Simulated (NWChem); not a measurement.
# F2OS (thionyl fluoride): CCSD(T)/6-31+G(d) (spherical functions)

What is the electronic atomisation energy of F2OS (thionyl fluoride) at CCSD(T)/6-31+G* (spherical functions)? 

The calculation is run with NWChem 7.3.0.

### Step 1. The structure to begin with

The species is F2OS (4 atoms), typed as a singlet with charge 0. SMILES: `O=S(F)F`. The coordinates come from a PBE0-D4/def2-TZVP relaxation.

Bond lengths: O1–S2 1.419 Å, S2–F3 1.588 Å, S2–F4 1.588 Å. Angles: O1–S2–F3 106.5°, O1–S2–F4 106.4°, F3–S2–F4 93.0°.

### Step 2. A single-point energy at CCSD(T)/6-31+G(d) (spherical functions) (run 1)

Contents of nw.nw:

```
start nw
title "F2OS energy"
memory total 2200 mb
charge 0
geometry noautosym nocenter noautoz
O        0.932400       0.066600      -1.017800
S       -0.151300      -0.426200      -0.245700
F       -1.124400       0.804200       0.000400
F        0.343300      -0.444600       1.263100
end
basis "ao basis" spherical bse
* library 6-31+G*
end
scf
thresh 1e-08
maxiter 80
print low
end
ccsd
freeze core 8
maxiter 60
end
task ccsd(t) energy
```

Command:

```console
$ nwchem nw.nw > nw.out
```

Output:

```text
Northwest Computational Chemistry Package (NWChem) 7.3.0
             --------------------------------------------------------

           Job information
           ---------------

    nwchem branch   = 7.3.0
    use scalapack   = T
    input           = nw.nw
    prefix          = nw.
    data base       = ./nw.db
    status          = startup
    nproc           =        1

           Memory information
           ------------------

[... 5 lines left out ...]
    hardfail = no
[... 37 lines left out ...]
            Nuclear Dipole moment (a.u.)
[... 83 lines left out ...]
 Nuclear repulsion energy =    193.929531180000
[... 44 lines left out ...]
  Failed reading restart vector from ./nw.t2
[... 3 lines left out ...]
             energy      energy      error      ampl     ampl      Block
[... 22 lines left out ...]
 SCS-CCSD correlation energy:            -0.841569175417584
[... 30 lines left out ...]
 Total CCSD+T(CCSD) energy:           -671.897637751112484
[... 1 line left out ...]
 CCSD corr. energy:                     -0.681091718053309
 (T) corr. energy:                      -0.020990275469295
 Total CCSD(T) energy:                -671.894127323726252

 routine      calls  cpu(0)   cpu-min  cpu-ave  cpu-max   i/o
 aoccsd          1     0.03     0.03     0.03     0.03    0.00
 iterdrv         1     0.03     0.03     0.03     0.03    0.00
 pampt          13     0.22     0.22     0.22     0.22    0.00
[... 16 lines of this table left out ...]
 Total               102.22   102.22   102.22   102.22    0.00

 Task  times  cpu:      123.4s     wall:      123.4s
 Total times  cpu:      123.4s     wall:      123.4s
```

It took 2.1 min on 1 thread of Intel Xeon Platinum 8259CL at 2.50GHz (Skylake/Cascade Lake), shared host; peak memory 0.19 GiB.

### Step 3. The F atom at the same level (run 2)

Contents of f.nw:

```
start f
title "F"
memory total 2200 mb
geometry units angstroms noautosym nocenter noautoz
   F     0.000000    0.000000    0.000000
end
basis spherical bse
   F library 6-31+G*
end
scf
   doublet
   uhf
   thresh 1e-08
   maxiter 80
   noprint "final vectors analysis"
end
tce
   scf
   ccsd(t)
   freeze core 1
   maxiter 60
end
task tce
```

Run the same way, it converges to -99.50841 Eh (log not shown).

Run 3 isn't shown in full; the table further down has it.

### Step 4. The S atom, same level (run 4)

Contents of sp.nw:

```
start sp
title "S"
memory total 2200 mb
charge 0
geometry units atomic noautosym nocenter noautoz
S    0.00000000   0.00000000   0.00000000
end
basis spherical bse
S library 6-31+G*
end
scf
triplet
uhf
thresh 1e-08
maxiter 80
noprint "final vectors analysis"
end
tce
scf
ccsd(t)
freeze core 5
maxiter 60
end
task tce energy
```

Run the same way, it converges to -397.57158 Eh (log not shown).

### Step 5. Overview of the runs

| run | level | frozen core orbitals | module | engine | partner | energy (Eh) | correlation energy (mEh) | (T) correction (mEh) | wall time |
| --- | --- | --- | --- | --- | --- | --- | --- | --- | --- |
| 1 | CCSD(T)/6-31+G* (spherical functions) | 8 | ccsd(t) | – | base | -671.894127 | -702.1 | -20.99 | 2.1 min |
| 2 | UCCSD(T)/6-31+G* (spherical functions) | 1 | tce | tce | atoms | -99.508406 | -138.4 | -1.62 | 1 s |
| 3 | UCCSD(T)/6-31+G* (spherical functions) | 1 | tce | tce | atoms | -74.900570 | -114.3 | -1.12 | 1.1 s |
| 4 | UCCSD(T)/6-31+G* (spherical functions) | 5 | tce | tce | atoms | -397.571584 | -96.2 | -1.39 | 2 s |

### Step 6. What came out

Level: CCSD(T)/6-31+G* (spherical functions), 8 core orbitals frozen.

| quantity | value |
| --- | --- |
| S atom: total energy | -397.57158 Eh |
| S atom: correlation energy (5 core orbitals frozen) | -96.2 mEh |
| S atom: (T) correction | -1.39 mEh |
| S atom: ⟨S²⟩ | 2.006 |
| electronic atomisation energy | 11.025 eV |

What this shows: Taking the molecule apart into free atoms costs 11.02 eV (1064 kJ/mol), before zero-point energy and without spin-orbit coupling. All runs together took 2.1 min, the longest 2.1 min.
